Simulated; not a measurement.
# ZrMoSe4: from a guess to a relaxed structure, part 2 of 2

Aim: relax a trial structure of ZrMoSe4 and see where it ends.

DFT PBE, scalar-relativistic, plane waves, PAW.

## (4) Final relaxation

The end of the coarse run is made exact in the group found at a tolerance of 0.06 Å and reduced to its primitive cell.

The input, input.yaml:

```yaml
crystal:
  lattice:
    - [0.0, 3.9124252927, 3.9124252927]
    - [3.9124252927, 0.0, 3.9124252927]
    - [3.9124252927, 3.9124252927, 0.0]
  atoms:
    - { symbol: Zr, position: [0.0, 0.0, 0.0] }
    - { symbol: Mo, position: [0.75, 0.75, 0.75], spin: 1.68 }
    - { symbol: Se, position: [0.3752955921, 0.3752955921, 0.8741132238] }
    - { symbol: Se, position: [0.3752955921, 0.8741132238, 0.3752955921] }
    - { symbol: Se, position: [0.8741132238, 0.3752955921, 0.3752955921] }
    - { symbol: Se, position: [0.3752955921, 0.3752955921, 0.3752955921] }
basis:
  ecutwfc: 420
kpoints:
  mp_grid: { grid: [8, 8, 8] }
hamiltonian:
  xc: pbe
scf:
  occupations: { method: gaussian, width: 0.1 }
output:
  forces: true
  stress: true
  eigenvalues: true
  populations: true
  write_density: true
  write_potential: true
  elf: true
  volumetric_format: npy
magnetization:
  spin_polarized: true
relax:
  adjacent_minimum: "off"
  f_tol: 0.01
  max_steps: 80
  cell: { stress_tol: 0.05 }
```

Launch:

```console
> dft run input.yaml --threads 1 --pin off --max-ram 2560MiB --backend cpu --events-out ev --progress --plain --runs-dir out
```

The log of the run:

```text
Warning: RAYON_NUM_THREADS=1 ignored (pool sized by the plan → 1); use --threads N
Engine: dft, x86_64-unknown-linux-gnu
Pseudopotentials: kind: paw
Pseudopotential: Zr, paw, valence charge 12, recommended cutoff 420 eV (normal), Zr.paw
Pseudopotential: Mo, paw, valence charge 14, recommended cutoff 420 eV (normal), Mo.paw
Pseudopotential: Se, paw, valence charge 16, recommended cutoff 420 eV (normal), Se.paw
Functional definition: PBE
  parameter kappa = 0.804
  parameter beta = 0.06672455060314922
  exchange = pbe_x(kappa = kappa, mu = beta*pi^2/3)
  correlation = pbe_c(beta = beta)
Crystal: 6 atoms, lattice volume = 119.776 Å³
Basis set: ecut = 420 eV, 2277 PW (Γ), exchange–correlation on 80×80×80 points (8 copies of the dense FFT grid, shifted against one another)
Bands: 56, of which v1, the nominal top of the filled ones, is band 45 counted from 1 (44 counted from 0)
Symmetry: 24 space group operations
Space group: F-43m (ITA 216), of the structure as read, at distance tolerance 4.9e-5 Å
Magnetic group: BNS 216.74 (UNI 1576), of the structure as read, at distance tolerance 4.9e-5 Å
k-points: 29 of 512 (time reversal used)
Non-local potential: Zr, projectors of the file, l = 0: 3, l = 1: 2, l = 2: 2, l = 3: 2
Non-local potential: Mo, projectors of the file, l = 0: 3, l = 1: 2, l = 2: 2, l = 3: 1
Non-local potential: Se, projectors of the file, l = 0: 2, l = 1: 2, l = 2: 3, l = 3: 1
PAW form: soft (Blöchl's): semilocal exchange-correlation on the pseudo side does not see the compensation charge
PAW one-centre angular grid: Zr, 590 points (default); XC on 64 Gauss nodes
PAW one-centre angular grid: Mo, 590 points (default); XC on 64 Gauss nodes
PAW one-centre angular grid: Se, 590 points (default); XC on 64 Gauss nodes
Initial density: superposition of atomic densities (chi_scale 0.1, normalization cell, long waves kept (reshape's long-wave potential 0.00 eV rms))
Starting moments: Σ|m| = 1.68 μB on 1 of 6 sites
Initial wavefunctions: pseudopotential atomic-orbital guess
Functional: x = pbe(κ = 0.804, μ = 0.2195149727645171), c = pbe(β = 0.06672455060314922)
SCF iter   1: F=—  HF=-31016.536706 eV  |F-HF|=—  |Δ(HF+E_count)|=         —  Δρ=6.31e-2 (↑6.29e-2 ↓6.31e-2)  dr2=6.36e1  dr2_m=1.37e-2  M=1.437 μB ∫|m|=1.722 μB  β_m=0.30  ethr=3.10e-3  ⟨swp⟩=5.8  Hψ=10123  notcnv=0
Mixer restart at iter 1: flushing history
preconditioner: auto → Kerker (q_TF=auto, 2.601 Å⁻¹)  [metal: Δε(μ)=0.010 eV  Ē_g=7.137 eV  σ=0.100 eV  W_gap=0.06  n_scr=26 (ndim 8)  ℏωp=19.8 eV  f_vac=0.000  D(μ)=6.95/eV (n_scr^D=64)]
spin=Collinear: Kerker preconditioning applied to the charge; magnetization (m = ρ↑ − ρ↓) channel mixes plain (no charge-response kernel on spin).
SCF iter   2: F=—  HF=-31011.894306 eV  |F-HF|=—  |Δ(HF+E_count)|=    4.64e0  Δρ=1.99e-2 (↑1.80e-2 ↓1.99e-2)  dr2=4.67e0  dr2_m=1.02e-2  M=1.351 μB ∫|m|=1.770 μB  β_m=0.34  ethr=3.10e-3  ⟨swp⟩=2.9  Hψ=5604  notcnv=0  defer=148
SCF iter   3: F=—  HF=-31011.305107 eV  |F-HF|=—  |Δ(HF+E_count)|=   5.89e-1  Δρ=1.12e-2 (↑9.63e-3 ↓1.12e-2)  dr2=9.84e-1  dr2_m=4.49e-3  M=1.354 μB ∫|m|=1.773 μB  β_m=0.57  ethr=3.10e-3  ⟨swp⟩=2.0  Hψ=4107  notcnv=0  defer=164
SCF iter   4: F=—  HF=-31011.121069 eV  |F-HF|=—  |Δ(HF+E_count)|=   1.84e-1  Δρ=5.26e-3 (↑5.26e-3 ↓4.95e-3)  dr2=2.59e-1  dr2_m=1.27e-3  M=1.370 μB ∫|m|=1.788 μB  β_m=0.78  ethr=1.09e-3  ⟨swp⟩=2.1  Hψ=4307  notcnv=0  defer=166
SCF iter   5: F=—  HF=-31011.119324 eV  |F-HF|=—  |Δ(HF+E_count)|=         —  Δρ=3.67e-3 (↑3.67e-3 ↓3.51e-3)  dr2=1.34e-2  dr2_m=1.22e-2  M=1.582 μB ∫|m|=2.043 μB  β_m=0.78  ethr=2.88e-4  ⟨swp⟩=2.4  Hψ=4757  notcnv=0  defer=155
Mixer restart at iter 5: flushing history
SCF iter   6: F=—  HF=-31011.118636 eV  |F-HF|=—  |Δ(HF+E_count)|=   6.88e-4  Δρ=2.91e-3 (↑2.30e-3 ↓2.91e-3)  dr2=2.52e-3  dr2_m=7.13e-3  M=1.695 μB ∫|m|=2.190 μB  β_m=0.89  ethr=1.49e-5  ⟨swp⟩=2.1  Hψ=5975  notcnv=0  defer=142
SCF iter   7: F=—  HF=-31011.121329 eV  |F-HF|=—  |Δ(HF+E_count)|=   2.69e-3  Δρ=2.04e-3 (↑1.91e-3 ↓2.04e-3)  dr2=4.56e-4  dr2_m=4.18e-3  M=1.800 μB ∫|m|=2.313 μB  β_m=0.62  ethr=2.80e-6  ⟨swp⟩=2.0  Hψ=5815  notcnv=0  defer=142
SCF iter   8: F=—  HF=-31011.122476 eV  |F-HF|=—  |Δ(HF+E_count)|=   1.15e-3  Δρ=1.29e-3 (↑1.29e-3 ↓1.01e-3)  dr2=5.31e-4  dr2_m=1.40e-3  M=1.925 μB ∫|m|=2.456 μB  β_m=0.97  ethr=5.07e-7  ⟨swp⟩=2.1  Hψ=5905  notcnv=0  defer=142
SCF iter   9: F=—  HF=-31011.123136 eV  |F-HF|=—  |Δ(HF+E_count)|=   6.60e-4  Δρ=3.11e-4 (↑3.11e-4 ↓2.26e-4)  dr2=4.94e-4  dr2_m=1.85e-5  M=2.025 μB ∫|m|=2.579 μB  β_m=0.95  ethr=5.07e-7  ⟨swp⟩=2.2  Hψ=5906  notcnv=0  defer=142
SCF iter  10: F=—  HF=-31011.123026 eV  |F-HF|=—  |Δ(HF+E_count)|=   1.11e-4  Δρ=1.36e-4 (↑1.36e-4 ↓1.19e-4)  dr2=9.26e-5  dr2_m=7.21e-6  M=2.035 μB ∫|m|=2.588 μB  β_m=0.98  ethr=5.07e-7  ⟨swp⟩=2.0  Hψ=5748  notcnv=0  defer=142
SCF iter  11: F=—  HF=-31011.123031 eV  |F-HF|=—  |Δ(HF+E_count)|=   5.29e-6  Δρ=5.99e-5 (↑4.17e-5 ↓5.99e-5)  dr2=3.07e-5  dr2_m=4.76e-7  M=2.037 μB ∫|m|=2.591 μB  β_m=0.99  ethr=1.03e-7  ⟨swp⟩=1.5  Hψ=3884  notcnv=0  defer=142
SCF iter  12: F=—  HF=-31011.123034 eV  |F-HF|=—  |Δ(HF+E_count)|=   3.33e-6  Δρ=3.28e-5 (↑3.28e-5 ↓1.94e-5)  dr2=7.34e-7  dr2_m=6.88e-7  M=2.038 μB ∫|m|=2.593 μB  β_m=0.94  ethr=3.41e-8  ⟨swp⟩=2.0  Hψ=3747  notcnv=0  defer=142
SCF iter  13: F=—  HF=-31011.123034 eV  |F-HF|=—  |Δ(HF+E_count)|=   1.39e-7  Δρ=4.32e-6 (↑2.41e-6 ↓4.32e-6)  dr2=5.86e-8  dr2_m=6.76e-9  M=2.039 μB ∫|m|=2.594 μB  β_m=0.97  ethr=8.15e-10  ⟨swp⟩=2.0  Hψ=5875  notcnv=0  defer=142
SCF iter  14: F=—  HF=-31011.123034 eV  |F-HF|=—  |Δ(HF+E_count)|=   7.87e-9  Δρ=1.12e-6 (↑1.12e-6 ↓8.93e-7)  dr2=1.96e-9  dr2_m=7.24e-10  M=2.040 μB ∫|m|=2.594 μB  β_m=0.98  ethr=6.51e-11  ⟨swp⟩=1.9  Hψ=3726  notcnv=0  defer=142
SCF iter  15: F=-31011.123034 eV  HF=-31011.123034 eV  |F-HF|=9.09e-11  |Δ(HF+E_count)|=  1.46e-10  Δρ=1.94e-7 (↑1.84e-7 ↓1.94e-7)  dr2=1.64e-10  dr2_m=9.78e-12  M=2.040 μB ∫|m|=2.594 μB  ethr=2.18e-12  ⟨swp⟩=9.6  Hψ=18323  notcnv=0
SCF 1 converged in 15 iterations: F = -31011.123034 eV  dr2 = 1.64e-10
relax step   1: F+E_penalty+E_count = -31011.12303400 eV  Δ(F+E_penalty+E_count) = +0.000e0 eV  max|allowed force component| = 7.284e-3 eV/Å  Δτ_max = 0.0000 Å  P = +0.524 GPa  Ω = 119.776 Å³  (15 SCF iters, dr2 threshold 1.00e-7 eV, accepted)
[... 18 lines left out ...]
relax step   2: F+E_penalty+E_count = -31011.12439204 eV  Δ(F+E_penalty+E_count) = -1.358e-3 eV  max|allowed force component| = 3.677e-3 eV/Å  Δτ_max = 0.0008 Å  P = -0.122 GPa  Ω = 120.964 Å³  energy of the carried Pulay correction = -1.350e-4 eV  (9 SCF iters, dr2 threshold 6.00e-7 eV, accepted)
[... 15 lines left out ...]
relax step   3: F+E_penalty+E_count = -31011.12450659 eV  Δ(F+E_penalty+E_count) = -1.145e-4 eV  max|allowed force component| = 4.316e-4 eV/Å  Δτ_max = 0.0003 Å  P = -0.001 GPa  Ω = 120.739 Å³  energy of the carried Pulay correction = -1.096e-4 eV  (9 SCF iters, dr2 threshold 3.69e-8 eV, accepted)
[... 13 lines left out ...]
relax step   4: F+E_penalty+E_count = -31011.12461904 eV  Δ(F+E_penalty+E_count) = -1.124e-4 eV  max|allowed force component| = 4.305e-4 eV/Å  Δτ_max = 0.0000 Å  P = -0.001 GPa  Ω = 120.739 Å³  stress off target by 9.42e-4 GPa  SCF on the basis re-selected at this cell (its energy is not comparable with the rows above)  (8 SCF iters)
basis re-selected at this cell: Δ(F+E_penalty+E_count) = -1.124e-4 eV, ΔP = -0.000 GPa vs the last step (what re-selecting the basis moved, of the pressure what is left beyond the Pulay correction that the steps carried, after the strain that the cell walked since its last selection, with what the two solves' SCF thresholds leave and, on support functions, any second-order correction that the steps lacked; it is no measure of the basis error at this ecutwfc). This SCF's stress stands 9.42e-4 GPa from its target on what of the cell is left free (relax.cell.stress_tol is 5.00e-2 GPa) and its largest allowed force component is 4.31e-4 eV/Å (relax.f_tol is 1.00e-2 eV/Å): within both
SCF converged after 8 iterations
Magnetization: 2.1269 μB (46.0635 up, 43.9365 down)
Absolute magnetization: 2.7012 μB (∫|ρ↑−ρ↓|, with the PAW one-centre terms)
Spin contamination: 0.3136 ħ² per cell (⟨S²⟩ above its minimum at these occupations)
Per-site moments (μB) at R_I (Å): [(-0.21035542603872465, 1.3419869714093262), (2.077180586420009, 1.3414822990942454), (0.0023930476074499967, 1.1418673697269361), (0.002393047607449546, 1.1418673697269361), (0.0023930476074497903, 1.1418673697269361), (0.0023930476074501897, 1.1418673697269361)]
Free energy (F): -31011.124619 eV
Harris-Foulkes:  -31011.124619 eV  (|F-HF|=3.64e-11)
Internal energy: -31011.094042 eV  (E = F + TS)
E sigma→0 (E₀):  -31011.109330 eV
Entropy (-TS):   -0.030577 eV (-5.096 meV/atom)
Fermi energy:    13.844132 eV
--- Per-component energies (eV) ---
  E_band       = -1516.762633
  E_kinetic    = 1241.432361
  E_local      = -10287.284280  (includes V_loc(G=0)·N_el)
  E_nonlocal   = -2147.731053
  E_hartree    = 4921.901679
  E_xc         = -759.001044
  E_vxc        = -808.776876  (∫ρ·V_xc dr)
  E_paw        = -13805.653244  (= ΣΔE_a)
  E_vpaw       = 641.796004  (= ΣTr[D̂ρ^β])
  E_aug_tail   = -0.002241  (compensation charges beyond the density's cutoff)
  E_ewald      = -10174.756220
  E_smearing   = -0.030577  (= −TS)
  E_closure    = 0.000000  (closes the sum)
  Σ components = -31011.124619   (vs F -31011.124619, Δ=0.00e0)
--- Forces (eV/Å), atoms counted from 1 ---
  atom   1  Zr    -0.00000000     0.00000000     0.00000000
  atom   2  Mo     0.00000000    -0.00000000    -0.00000000
  atom   3  Se     0.00043052     0.00043052    -0.00043052
  atom   4  Se     0.00043052    -0.00043052     0.00043052
  atom   5  Se    -0.00043052     0.00043052     0.00043052
  atom   6  Se    -0.00043052    -0.00043052    -0.00043052
  max |Σ_I F_I| component: 5.56e-17 eV/Å
--- Stress (GPa, compression-positive) ---
       -0.000942       0.000000       0.000000
        0.000000      -0.000942       0.000000
        0.000000       0.000000      -0.000942
  P = ⅓ Tr σ = -0.0009 GPa (-0.009 kbar)
--- Band table (eV; the first three rows and the last of 58) ---
  k-point 0 ↑: bands = ["-47.6354", "-36.1210", "-35.2787", "-35.2602", "-35.2602", "-35.2602", "-35.2515", "-35.2515", "-35.2395", "-35.2395", "-35.2395", "-35.2217", "-35.2217", "-35.2217", "-35.1841", "-35.1841", "-35.1841", "-35.1805", "-35.1805", "-35.1753", "-35.1753", "-35.1753", "-21.7865", "-21.7865", "-21.7865", "-14.0821", "-14.0821", "-14.0821", "-3.2521", "1.0063", "1.0063", "1.0063", "4.7841", "7.1696", "7.1696", "7.1696", "8.1809", "8.1809", "11.8635", "12.7853", "12.7853", "12.7853", "13.8894", "13.8894", "14.8004", "14.8004", "14.8004", "15.2142", "15.2142", "15.2142", "16.0336", "16.0336", "16.2878", "16.2878", "16.2878", "16.7781"]
[... 3 lines left out ...]
--- Relaxed structure (3 steps of the walk, 3 accepted, 1 SCFs on fresh bases) ---
  F+E_penalty+E_count = -31011.12461904 eV   max|allowed force component| = 4.305e-4 eV/Å   (the final SCF, on the basis selected at the relaxed cell)
  cell:  # Å, volume = 120.7392 Å³
    - [-5.044418312566634e-33, 3.922889551553872, 3.922889551553872]
    - [3.922889551553872, -7.859611360741447e-33, 3.922889551553872]
    - [3.922889551553872, 3.922889551553872, -4.649526980017226e-33]
  atoms:
    - { symbol: Zr, position: [-7.505273400277667e-21, -5.773317057213433e-22, 5.773252433715935e-22] }
    - { symbol: Mo, position: [0.7499999999999999, 0.7499999999999999, 0.7499999999999999] }
    - { symbol: Se, position: [0.37525859257128774, 0.37525859257128774, 0.8742242222861369] }
    - { symbol: Se, position: [0.37525859257128774, 0.8742242222861369, 0.3752585925712877] }
    - { symbol: Se, position: [0.8742242222861369, 0.37525859257128774, 0.3752585925712877] }
    - { symbol: Se, position: [0.37525859257128774, 0.37525859257128774, 0.37525859257128774] }
--- Löwdin populations: 6 sites ---
  site symbol       q [e]    m [muB]
     0     Zr     11.5635    -0.2842
     1     Mo     13.9287     2.3847
     2     Se     15.9979     0.0014
     3     Se     15.9979     0.0014
     4     Se     15.9979     0.0014
     5     Se     15.9979     0.0014
  spilling = 0.005736 (of n_electrons = 90.000000)
```

Wall time 2 min (1 thread of Intel Xeon Platinum 8488C (Sapphire Rapids), shared host); peak memory 0.67 GiB.

Step by step:

| step | energy from step 1 (eV/cell) | largest force component (eV/Å) | pressure (GPa) | volume (Å³) |
| --- | --- | --- | --- | --- |
| 1 | 0.0000 | 0.0073 | 0.52 | 119.78 |
| 2 | -0.0014 | 0.0037 | -0.12 | 120.96 |
| 3 | -0.0015 | 0.0004 | 0.00 | 120.74 |
| 4 | -0.0016 | 0.0004 | 0.00 | 120.74 |

Step 1 is the start. Step 4 repeats the geometry before it on a plane-wave basis chosen anew for that cell, so its energy need not be comparable with the rows above.

Lengths and angles in the start's conventional setting:

|  | before | after | change |
| --- | --- | --- | --- |
| a (Å) | 7.825 | 7.846 | +0.3 % |
| b (Å) | 7.825 | 7.846 | +0.3 % |
| c (Å) | 7.825 | 7.846 | +0.3 % |
| volume (Å³/atom) | 19.96 | 20.12 | +0.8 % |
| shortest distance (Å) | 2.760 | 2.768 | +0.3 % |
| space group (0.01 Å) | F-43m | F-43m | same |

The run keeps the 24 symmetry operations of the start, so it could not have lowered the symmetry.

Site by site:

```csv
atom,moment in the atom's sphere (μB),Löwdin electrons
Zr1,-0.21,11.56
Mo2,2.08,13.93
Se3,0.00,16.00
Se4,0.00,16.00
Se5,0.00,16.00
Se6,0.00,16.00
```

The Löwdin counts miss 0.52 of the 90 electrons, which the atomic orbitals do not span, so they are no charges.

Axes a, b and c in the maps are those of this run's conventional cell (a, b, c = 7.846, 7.846, 7.846 Å).

Density in a lattice plane of the grid's cell (edges 7.85 and 7.85 Å, at 0.125 of the third edge), which holds Se.

Ten even steps from ' ' (0.11 e/Å³) to '@' (32.19 e/Å³):
```
                  ..                            
                ==@@==                          
                ==@@==                          
                                                
                                                
                                                
    ==@@==                                      
    ==@@==                                      
      ..                                        
                                                
                                          ..    
                                        ==@@==  
                                        ==@@==  
                                                
                                                
                                                
                            ==@@==              
                            ==@@==              
                              ..                
                                                
```
Columns run along the first of these edges and rows up along the second, over one cell in 24 and 20 even steps from the bottom left corner. Atoms in the plane (fractional): Se at (0.12, 0.62), Se at (0.62, 0.12), Se at (0.38, 0.88), Se at (0.88, 0.38).

ELF in the same plane.

Values, 12 rows by 12 columns:
```
0.16 0.10 0.19 0.72 0.58 0.55 0.63 0.16 0.16 0.21 0.43 0.26
0.17 0.19 0.19 0.63 0.56 0.58 0.70 0.16 0.12 0.21 0.36 0.43
0.43 0.72 0.63 0.31 0.63 0.72 0.43 0.21 0.21 0.33 0.21 0.21
0.70 0.58 0.56 0.63 0.19 0.19 0.18 0.43 0.36 0.21 0.12 0.16
0.63 0.55 0.58 0.72 0.19 0.10 0.16 0.26 0.43 0.21 0.16 0.16
0.32 0.63 0.70 0.43 0.17 0.16 0.34 0.16 0.18 0.43 0.70 0.63
0.63 0.16 0.16 0.21 0.43 0.26 0.16 0.10 0.19 0.72 0.58 0.55
0.70 0.16 0.12 0.21 0.36 0.43 0.17 0.19 0.19 0.63 0.56 0.58
0.43 0.21 0.21 0.33 0.21 0.21 0.43 0.72 0.63 0.31 0.63 0.72
0.18 0.43 0.36 0.21 0.12 0.16 0.70 0.58 0.56 0.63 0.19 0.19
0.16 0.26 0.43 0.21 0.16 0.16 0.63 0.55 0.58 0.72 0.19 0.10
0.34 0.16 0.18 0.43 0.70 0.63 0.32 0.63 0.70 0.43 0.17 0.16
```
Columns run along the first of these edges and rows up along the second, over one cell in 12 and 12 even steps from the bottom left corner. Atoms in the plane (fractional): Se at (0.12, 0.62), Se at (0.62, 0.12), Se at (0.38, 0.88), Se at (0.88, 0.38).

Both are smooth fields of the valence electrons: close to the nuclei they are not physical.

Spin density (up less down) in a lattice plane of the grid's cell (edges 7.85 and 7.85 Å, at 0.125 of the third edge), which holds Se.

Ten even steps from '0' (-0.02 e/Å³) to '9' (0.23 e/Å³):
```
000000000000000000000000
000000000000000011111000
000000000000000112321100
000000000000001135653110
000000000000001247974210
000000000000001135653110
000000000000000112321100
000000000000000011111000
000000000000000000000000
000000000000000000000000
000000000000000000000000
000011111000000000000000
000112321100000000000000
001135653110000000000000
001247974210000000000000
001135653110000000000000
000112321100000000000000
000011111000000000000000
000000000000000000000000
000000000000000000000000
```
Columns run along the first of these edges and rows up along the second, over one cell in 24 and 20 even steps from the bottom left corner. Atoms in the plane (fractional): Se at (0.12, 0.62), Se at (0.62, 0.12), Se at (0.38, 0.88), Se at (0.88, 0.38).

Outside the cores ELF peaks at 0.80 beside Se, off the lines to its neighbours, 0.8 Å from Se; 0.78 in the shell around Se, 0.8 Å from Se; 0.55 between the atoms, 1.7 Å from Mo.

## (5) Results

What follows sums up all 2 parts. Changes of volume or cell count from the first structure of part 1.

| quantity | value |
| --- | --- |
| symmetry at the end (tolerance 0.05 Å) | space group F-43m (No. 216) |
| conventional cell | a = 7.846 Å, b = 7.846 Å, c = 7.846 Å, α = 90.00°, β = 90.00°, γ = 90.00° |
| volume | 20.12 Å³/atom |
| energy over the elements | +0.84 eV/atom |
| gap on the mesh | none (metal) |
| total moment | 2.13 μB/cell |

In words: The space group F-43m (No. 216) is kept, and the volume per atom shrinks by 25.2 % from the first guess. With a positive formation energy it can't be a ground state. No finished test with a distortion of lower symmetry is shown, so the end may be a saddle point. Other magnetic orders were not searched.
